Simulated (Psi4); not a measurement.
# CHBr2F (SMILES FC(Br)Br): M06-2X/6-31G(d) (spherical functions), part 2 of 2

Psi4 1.11. Earlier steps stand in the parts before.

## (3) The doublet cation, same level

Input file calc.inp:

```
memory 2200 MB

molecule {
  1 2
  F     -0.600920    -0.184840     1.263390
  C     -0.045380     0.120690     0.085480
  Br     1.772910    -0.516240     0.041810
  Br    -1.107080    -0.618300    -1.342960
  H     -0.019530     1.198700    -0.047720
  units angstrom
  symmetry c1
  no_reorient
  no_com
}

set basis 6-31G*
set reference uks
set puream true
set e_convergence 1e-09
set d_convergence 1e-08
set scf_type pk
set dft_radial_points 99
set dft_spherical_points 590
set maxiter 100

result, w = gradient("m06-2x", return_wfn=True)
oeprop(w, "LOWDIN_CHARGES", "WIBERG_LOWDIN_INDICES", "QUADRUPOLE", title="M06-2X")
```

Started as:

```bash
psi4 calc.inp calc.out -n 1
```

calc.out:

```text
Psi4 1.11 release

gradient() will perform analytic gradient computation.

   => Loading Basis Set <=

    Name: 6-31G*
    Role: ORBITAL
    Keyword: BASIS

         ---------------------------------------------------------
                                   SCF
                              UKS Reference
                        1 Threads,   2098 MiB Core
         ---------------------------------------------------------

  ==> Geometry <==

    Molecular point group: c1
    Full point group: C1

    Geometry (in Angstrom), charge = 1, multiplicity = 2:

       Center              X                  Y                   Z               Mass
    ------------   -----------------  -----------------  -----------------  -----------------
         F           -0.600920000000    -0.184840000000     1.263390000000    18.998403162730
         C           -0.045380000000     0.120690000000     0.085480000000    12.000000000000
         BR           1.772910000000    -0.516240000000     0.041810000000    78.918337600000
         BR          -1.107080000000    -0.618300000000    -1.342960000000    78.918337600000
         H           -0.019530000000     1.198700000000    -0.047720000000     1.007825032230

  Running in c1 symmetry.

  Rotational constants: A =      0.09652  B =      0.04003  C =      0.03009 [cm^-1]
  Rotational constants: A =   2893.49465  B =   1200.20106  C =    901.95935 [MHz]
  Nuclear repulsion =  483.601908920114113

  Charge       = 1
  Multiplicity = 2
  Electrons    = 85
  Nalpha       = 43
  Nbeta        = 42

  ==> Algorithm <==

  SCF Algorithm Type is PK.
  DIIS enabled.
  MOM disabled.
  Fractional occupation disabled.
  Guess Type is SAD.
  Energy threshold   = 1.00e-09
  Density threshold  = 1.00e-08
  Integral threshold = 1.00e-12

  ==> Primary Basis <==

  Basis Set: 6-31G*
    Blend: 6-31G*
    Number of shells: 38
    Number of basis functions: 94
    Number of Cartesian functions: 102
    Spherical Harmonics?: true
    Max angular momentum: 2

  ==> DFT Potential <==

   => LibXC <=

    Version 7.1.2

   => Composite Functional: M06-2X <=

    Deriv               =              1
    GGA                 =           TRUE
    Meta                =           TRUE

    Exchange Hybrid     =           TRUE
    MP2 Hybrid          =          FALSE

   => Exchange Functionals <=

    1.0000   XC_HYB_MGGA_X_M06_2X

   => Exact (HF) Exchange <=

    0.5400               HF

   => Correlation Functionals <=

    1.0000   XC_MGGA_C_M06_2X

   => LibXC Density Thresholds  <==

    XC_MGGA_C_M06_2X:  1.00E-12
    XC_HYB_MGGA_X_M06_2X:  1.00E-15

   => Molecular Quadrature <=

    Radial Scheme          =       TREUTLER
    Pruning Scheme         =           NONE
    Nuclear Scheme         =       TREUTLER

    Blocking Scheme        =         OCTREE
    BS radius alpha        =              1
    Pruning alpha          =              1
    Radial Points          =             99
    Spherical Points       =            590
    Total Points           =         271721
    Total Blocks           =           2059
    Max Points             =            256
    Max Functions          =             82
    Weights Tolerance      =       1.00E-15

  ==> Integral Setup <==

  Using in-core PK algorithm.
   Calculation information:
      Number of atoms:                   5
      Number of AO shells:              38
      Number of primitives:            120
      Number of atomic orbitals:       102
      Number of basis functions:        94

      Integral cutoff                 1.00e-12
      Number of threads:                 1

  Performing in-core PK
  Using 19940690 doubles for integral storage.
  We computed 213248 shell quartets total.
  Whereas there are 274911 unique shell quartets.

  ==> DiskJK: Disk-Based J/K Matrices <==

    J tasked:                  Yes
    K tasked:                  Yes
    wK tasked:                  No
    Memory [MiB]:              595
    Schwarz Cutoff:          1E-12

  Cached 50.0% of DFT collocation blocks in 0.604 [GiB].

  Minimum eigenvalue in the overlap matrix is 1.6286271977E-02.
  Reciprocal condition number of the overlap matrix is 3.8047808804E-03.
    Using symmetric orthogonalization.

  ==> Pre-Iterations <==

  SCF Guess: Superposition of Atomic Densities via on-the-fly atomic UHF (no occupation information).

   -------------------------
    Irrep   Nso     Nmo
   -------------------------
     A         94      94
   -------------------------
    Total      94      94
   -------------------------

  ==> Iterations <==

                        Total Energy        Delta E     RMS |[F,P]|

   @UKS iter SAD: -5282.89235902988275   -5.28289e+03   0.00000e+00
   @UKS iter   1: -5285.30659501406171   -2.41424e+00   1.99102e-02 DIIS/ADIIS
   @UKS iter   2: -5285.35000679497716   -4.34118e-02   1.54468e-02 DIIS/ADIIS
   @UKS iter   3: -5285.76127688648194   -4.11270e-01   2.84292e-03 DIIS/ADIIS
   @UKS iter   4: -5285.79924706062229   -3.79702e-02   5.37156e-04 DIIS/ADIIS
   @UKS iter   5: -5285.80085498742574   -1.60793e-03   1.17010e-04 DIIS/ADIIS
   @UKS iter   6: -5285.80098301286853   -1.28025e-04   5.31513e-05 DIIS
   @UKS iter   7: -5285.80105862181426   -7.56089e-05   3.03058e-05 DIIS
   @UKS iter   8: -5285.80108916447443   -3.05427e-05   1.17412e-05 DIIS
   @UKS iter   9: -5285.80109839357556   -9.22910e-06   6.55936e-06 DIIS
   @UKS iter  10: -5285.80110249964036   -4.10606e-06   4.98655e-06 DIIS
   @UKS iter  11: -5285.80110654838973   -4.04875e-06   3.46063e-06 DIIS
   @UKS iter  12: -5285.80110985398460   -3.30559e-06   1.43894e-06 DIIS
   @UKS iter  13: -5285.80111031271281   -4.58728e-07   4.34316e-07 DIIS
   @UKS iter  14: -5285.80111032906098   -1.63482e-08   2.69951e-07 DIIS
   @UKS iter  15: -5285.80111032979039   -7.29415e-10   9.29159e-08 DIIS
   @UKS iter  16: -5285.80111032999594   -2.05546e-10   6.85218e-08 DIIS
   @UKS iter  17: -5285.80111033016510   -1.69166e-10   6.20461e-08 DIIS
   @UKS iter  18: -5285.80111033022695   -6.18456e-11   6.38159e-08 DIIS
   @UKS iter  19: -5285.80111033006324    1.63709e-10   5.66718e-08 DIIS
   @UKS iter  20: -5285.80111032956393    4.99313e-10   2.31715e-08 DIIS
   @UKS iter  21: -5285.80111032947480    8.91305e-11   1.32694e-08 DIIS
   @UKS iter  22: -5285.80111032947843   -3.63798e-12   1.51208e-08 DIIS
   @UKS iter  23: -5285.80111032948116   -2.72848e-12   1.57727e-08 DIIS
   @UKS iter  24: -5285.80111032946661    1.45519e-11   1.33025e-08 DIIS
   @UKS iter  25: -5285.80111032942023    4.63842e-11   5.30913e-09 DIIS
  Energy and wave function converged.

  ==> Post-Iterations <==

   Electrons on quadrature grid:
      Nalpha   =   42.9999999065 ; deviation = -9.353e-08
      Nbeta    =   41.9999998941 ; deviation = -1.059e-07
      Ntotal   =   84.9999998006 ; deviation = -1.994e-07

   @Spin Contamination Metric:   7.253713356E-03
   @S^2 Expected:                7.500000000E-01
   @S^2 Observed:                7.572537134E-01
   @S   Expected:                5.000000000E-01
   @S   Observed:                5.000000000E-01

    Orbital Energies [Eh]
    ---------------------

    Alpha Occupied:

       1A   -485.575421     2A   -485.575414     3A    -63.620007
       4A    -63.619994     5A    -57.445831     6A    -57.445827
       7A    -57.443791     8A    -57.443786     9A    -57.441524
      10A    -57.441520    11A    -25.507858    12A    -10.982666
      13A     -9.306338    14A     -9.306330    15A     -7.130390
      16A     -7.130386    17A     -7.123563    18A     -7.123559
      19A     -7.115165    20A     -7.115160    21A     -3.142026
      22A     -3.142022    23A     -3.141040    24A     -3.141022
      25A     -3.134332    26A     -3.134322    27A     -3.128620
      28A     -3.128610    29A     -3.127614    30A     -3.127608
      31A     -1.617059    32A     -1.210085    33A     -1.145511
      34A     -1.002231    35A     -0.870785    36A     -0.822198
      37A     -0.821815    38A     -0.703378    39A     -0.686345
      40A     -0.631092    41A     -0.629068    42A     -0.623560
      43A     -0.597949

    Alpha Virtual:

      44A     -0.245911    45A     -0.187650    46A     -0.079960
      47A     -0.057392    48A      0.040897    49A      0.099956
      50A      0.137231    51A      0.143294    52A      0.159875
      53A      0.164188    54A      0.182401    55A      0.190613
      56A      0.244215    57A      0.310040    58A      0.326814
      59A      0.357477    60A      0.374784    61A      0.384957
      62A      0.399507    63A      0.448443    64A      0.505351
      65A      0.586331    66A      0.625308    67A      0.647584
      68A      0.695402    69A      0.741813    70A      0.985198
      71A      1.090981    72A      1.168851    73A      1.215773
      74A      1.328209    75A      1.336352    76A      1.629282
      77A      1.638957    78A      1.816270    79A      1.825604
      80A      1.847434    81A      1.969910    82A      2.243534
      83A      2.250780    84A      2.834802    85A      4.600622
      86A      4.603921    87A      4.607434    88A      4.609353
      89A      4.637932    90A      4.687521    91A      4.697661
      92A      4.750892    93A      4.858602    94A      4.865951

    Beta Occupied:

       1A   -485.573460     2A   -485.573454     3A    -63.619140
       4A    -63.619126     5A    -57.444083     6A    -57.444077
       7A    -57.441288     8A    -57.441284     9A    -57.441100
      10A    -57.441095    11A    -25.507625    12A    -10.982768
      13A     -9.304081    14A     -9.304070    15A     -7.127517
      16A     -7.127513    17A     -7.118139    18A     -7.118134
      19A     -7.114474    20A     -7.114469    21A     -3.138886
      22A     -3.138866    23A     -3.137108    24A     -3.137099
      25A     -3.132772    26A     -3.132768    27A     -3.125587
      28A     -3.125555    29A     -3.125297    30A     -3.125277
      31A     -1.616174    32A     -1.190685    33A     -1.118376
      34A     -0.983329    35A     -0.863189    36A     -0.818103
      37A     -0.815714    38A     -0.692043    39A     -0.671488
      40A     -0.620601    41A     -0.590255    42A     -0.560940

    Beta Virtual:

      43A     -0.466531    44A     -0.238642    45A     -0.179571
      46A     -0.078312    47A     -0.056476    48A      0.045815
      49A      0.108747    50A      0.141352    51A      0.150553
      52A      0.162182    53A      0.175164    54A      0.190673
      55A      0.197059    56A      0.258564    57A      0.312374
      58A      0.341074    59A      0.369613    60A      0.390731
      61A      0.404981    62A      0.415204    63A      0.457308
      64A      0.512255    65A      0.592267    66A      0.631383
      67A      0.655618    68A      0.697023    69A      0.749258
      70A      0.985677    71A      1.091381    72A      1.169850
      73A      1.217548    74A      1.327739    75A      1.336457
      76A      1.629329    77A      1.639012    78A      1.814944
      79A      1.825675    80A      1.847132    81A      1.970185
      82A      2.241766    83A      2.249098    84A      2.833919
      85A      4.621366    86A      4.624222    87A      4.625814
      88A      4.632398    89A      4.650089    90A      4.693206
      91A      4.706019    92A      4.761857    93A      4.865626
      94A      4.874156

    Final Occupation by Irrep:
              A
    DOCC [    42 ]
    SOCC [     1 ]
    NA   [    43 ]
    NB   [    42 ]

  @UKS Final Energy: -5285.80111032942023

   => Energetics <=

    Nuclear Repulsion Energy =            483.6019089201141128
    One-Electron Energy =               -8298.7398418740613124
    Two-Electron Energy =                2622.9744124817875672
    DFT Exchange-Correlation Energy =     -93.6375898572616876
    Empirical Dispersion Energy =           0.0000000000000000
    VV10 Nonlocal Energy =                  0.0000000000000000
    Total Energy =                      -5285.8011103294202258

  UHF NO Occupations:
  HONO-2 :   41  A 1.9997953
  HONO-1 :   42  A 1.9970620
  HONO-0 :   43  A 1.0000000
  LUNO+0 :   44  A 0.0029380
  LUNO+1 :   45  A 0.0002047
  LUNO+2 :   46  A 0.0001631
  LUNO+3 :   47  A 0.0001213

Computation Completed

Properties will be evaluated at   0.000000,   0.000000,   0.000000 [a0]

Properties computed using the SCF density matrix

 Multipole Moments:

 ------------------------------------------------------------------------------------
     Multipole            Electronic (a.u.)      Nuclear  (a.u.)        Total (a.u.)
 ------------------------------------------------------------------------------------

 L = 1.  Multiply by 2.5417464519 to convert [e a0] to [Debye]
 Dipole X            :        -32.7527147           33.2666631            0.5139484
 Dipole Y            :         74.1849756          -74.5489776           -0.3640020
 Dipole Z            :         62.6502678          -63.6924254           -1.0421575
 Magnitude           :                                                    1.2176751

 ------------------------------------------------------------------------------------

	total time  =         37 seconds =       0.62 minutes

         ------------------------------------------------------------
                                   SCF GRAD
         ------------------------------------------------------------

  ==> Geometry <==

    Molecular point group: c1
    Full point group: C1

    Geometry (in Angstrom), charge = 1, multiplicity = 2:

       Center              X                  Y                   Z               Mass
    ------------   -----------------  -----------------  -----------------  -----------------
         F           -0.600920000000    -0.184840000000     1.263390000000    18.998403162730
         C           -0.045380000000     0.120690000000     0.085480000000    12.000000000000
         BR           1.772910000000    -0.516240000000     0.041810000000    78.918337600000
         BR          -1.107080000000    -0.618300000000    -1.342960000000    78.918337600000
         H           -0.019530000000     1.198700000000    -0.047720000000     1.007825032230

  Nuclear repulsion =  483.601908920114113

  ==> Basis Set <==

  Basis Set: 6-31G*
    Blend: 6-31G*
    Number of shells: 38
    Number of basis functions: 94
    Number of Cartesian functions: 102
    Spherical Harmonics?: true
    Max angular momentum: 2

  ==> DirectJKGrad: Integral-Direct SCF Gradients <==

    Gradient:                    1
    J tasked:                  Yes
    K tasked:                  Yes
    wK tasked:                  No
    Integrals threads:           1
    Schwarz Cutoff:          1E-12

  ==> DFT Potential <==

   => LibXC <=

    Version 7.1.2

   => Composite Functional: M06-2X <=

    Deriv               =              1
    GGA                 =           TRUE
    Meta                =           TRUE

    Exchange Hybrid     =           TRUE
    MP2 Hybrid          =          FALSE

   => Exchange Functionals <=

    1.0000   XC_HYB_MGGA_X_M06_2X

   => Exact (HF) Exchange <=

    0.5400               HF

   => Correlation Functionals <=

    1.0000   XC_MGGA_C_M06_2X

   => LibXC Density Thresholds  <==

    XC_MGGA_C_M06_2X:  1.00E-12
    XC_HYB_MGGA_X_M06_2X:  1.00E-15

   => Molecular Quadrature <=

    Radial Scheme          =       TREUTLER
    Pruning Scheme         =           NONE
    Nuclear Scheme         =       TREUTLER

    Blocking Scheme        =         OCTREE
    BS radius alpha        =              1
    Pruning alpha          =              1
    Radial Points          =             99
    Spherical Points       =            590
    Total Points           =         271721
    Total Blocks           =           2059
    Max Points             =            256
    Max Functions          =             82
    Weights Tolerance      =       1.00E-15

  -Total Gradient:
     Atom            X                  Y                   Z
    ------   -----------------  -----------------  -----------------
       1       -0.007523051196    -0.007273124851     0.016182963131
       2        0.010608059734     0.040963713554    -0.025085043445
       3       -0.004813350596    -0.009614232631    -0.003459440988
       4        0.006250531612    -0.009222144140     0.001860600812
       5       -0.004468713760    -0.015093979708     0.010407377788

	total time  =          7 seconds =       0.12 minutes

Properties will be evaluated at   0.000000,   0.000000,   0.000000 [a0]

Properties computed using the M06-2X density matrix

 Multipole Moments:

 ------------------------------------------------------------------------------------
     Multipole            Electronic (a.u.)      Nuclear  (a.u.)        Total (a.u.)
 ------------------------------------------------------------------------------------

 L = 1.  Multiply by 2.5417464519 to convert [e a0] to [Debye]
 Dipole X            :        -32.7527147           33.2666631            0.5139484
 Dipole Y            :         74.1849756          -74.5489776           -0.3640020
 Dipole Z            :         62.6502678          -63.6924254           -1.0421575
 Magnitude           :                                                    1.2176751

 L = 2.  Multiply by 1.3450342976 to convert [e a0^2] to [Debye ang]
 Quadrupole XX       :       -582.8018835          557.7001255          -25.1017580
 Quadrupole XY       :         24.8656570          -25.4705767           -0.6049197
 Quadrupole XZ       :       -167.5067093          170.6112788            3.1045694
 Quadrupole YY       :       -116.4445830           87.6329401          -28.8116430
 Quadrupole YZ       :        -91.9570571           93.5971040            1.6400469
 Quadrupole ZZ       :       -307.3105705          277.1026467          -30.2079237
 Traceless XX        :       -247.2828712          250.2215547            2.9386835
 Traceless YY        :        219.0744293         -219.8456307           -0.7712014
 Traceless ZZ        :         28.2084419          -30.3759241           -2.1674822

 ------------------------------------------------------------------------------------
  Lowdin Charges: (a.u.)
   Center  Symbol    Alpha    Beta     Spin     Total
       1     F     4.53168  4.52522  0.00646 -0.05690
       2     C     3.04487  3.04517 -0.00029 -0.09004
       3    BR    17.50725 17.04420  0.46305  0.44855
       4    BR    17.50726 17.04418  0.46307  0.44856
       5     H     0.40894  0.34123  0.06770  0.24983

  Total alpha = 43.00000, Total beta = 42.00000, Total charge =  1.00000

  Wiberg Bond Indices using Orthogonal Lowdin Orbitals:

  Total Bond Index:
  Irrep: 1 Size: 5 x 5

                 1                   2                   3                   4                   5

    1     0.00000000000000     1.30102448312790     0.10782886094036     0.10782984057488     0.02645502079910
    2     1.30102448312790     0.00000000000000     1.18080615746302     1.18080996727108     0.82346320034951
    3     0.10782886094036     1.18080615746302     0.00000000000000     0.47776625937889     0.05119300820452
    4     0.10782984057488     1.18080996727108     0.47776625937889     0.00000000000000     0.05119438754927
    5     0.02645502079910     0.82346320034951     0.05119300820452     0.05119438754927     0.00000000000000

  Alpha Contribution:
  Irrep: 1 Size: 5 x 5

                 1                   2                   3                   4                   5

    1     0.00000000000000     0.65074435755370     0.05052168308202     0.05052172558080     0.01607887382023
    2     0.65074435755370     0.00000000000000     0.57904628757258     0.57904613967084     0.44580902487867
    3     0.05052168308202     0.57904628757258     0.00000000000000     0.05795755521792     0.01653057868747
    4     0.05052172558080     0.57904613967084     0.05795755521792     0.00000000000000     0.01653071576090
    5     0.01607887382023     0.44580902487867     0.01653057868747     0.01653071576090     0.00000000000000

  Beta Contribution:
  Irrep: 1 Size: 5 x 5

                 1                   2                   3                   4                   5

    1     0.00000000000000     0.65028012557420     0.05730717785835     0.05730811499408     0.01037614697887
    2     0.65028012557420     0.00000000000000     0.60175986989045     0.60176382760024     0.37765417547083
    3     0.05730717785835     0.60175986989045     0.00000000000000     0.41980870416097     0.03466242951705
    4     0.05730811499408     0.60176382760024     0.41980870416097     0.00000000000000     0.03466367178838
    5     0.01037614697887     0.37765417547083     0.03466242951705     0.03466367178838     0.00000000000000

  Atomic Valences:

 #  #
 Irrep: 1
      1:    1.543138205442242
      2:    4.486103808211511
      3:    1.817594285986800
      4:    1.817600454774123
      5:    0.952305616902399

    Psi4 run time: 0:00:43.98
```

Run time: 45 s. Hardware: 1 thread of AMD EPYC 9R45 (Zen 5), shared host; peak memory 1 GiB.

## (4) What came out

What follows sums up all 2 parts.

Level: M06-2X/6-31G* (spherical functions).

| quantity | value |
| --- | --- |
| singlet CHBr2F: total energy | -5286.22036 Eh |
| singlet CHBr2F: dipole moment | 1.29 D |
| singlet CHBr2F: HOMO energy | -9.58 eV |
| singlet CHBr2F: LUMO energy | -0.39 eV |
| singlet CHBr2F: HOMO–LUMO gap | 9.20 eV |
| singlet CHBr2F: largest force on an atom | 0.207 eV/Å |
| doublet cation: total energy | -5285.80111 Eh |
| doublet cation: HOMO energy (highest over α and β) | -15.26 eV |
| doublet cation: LUMO energy (lowest over α and β) | -12.69 eV |
| doublet cation: ⟨S²⟩ | 0.757 |
| doublet cation: largest force on an atom | 2.530 eV/Å |
| vertical ionisation energy (to the doublet cation) | 11.408 eV |

What this shows: Removing an electron at fixed nuclei costs 11.41 eV (263 kcal/mol). −ε(HOMO) before ionisation, 9.58 eV, is 1.82 eV below this ionisation energy.
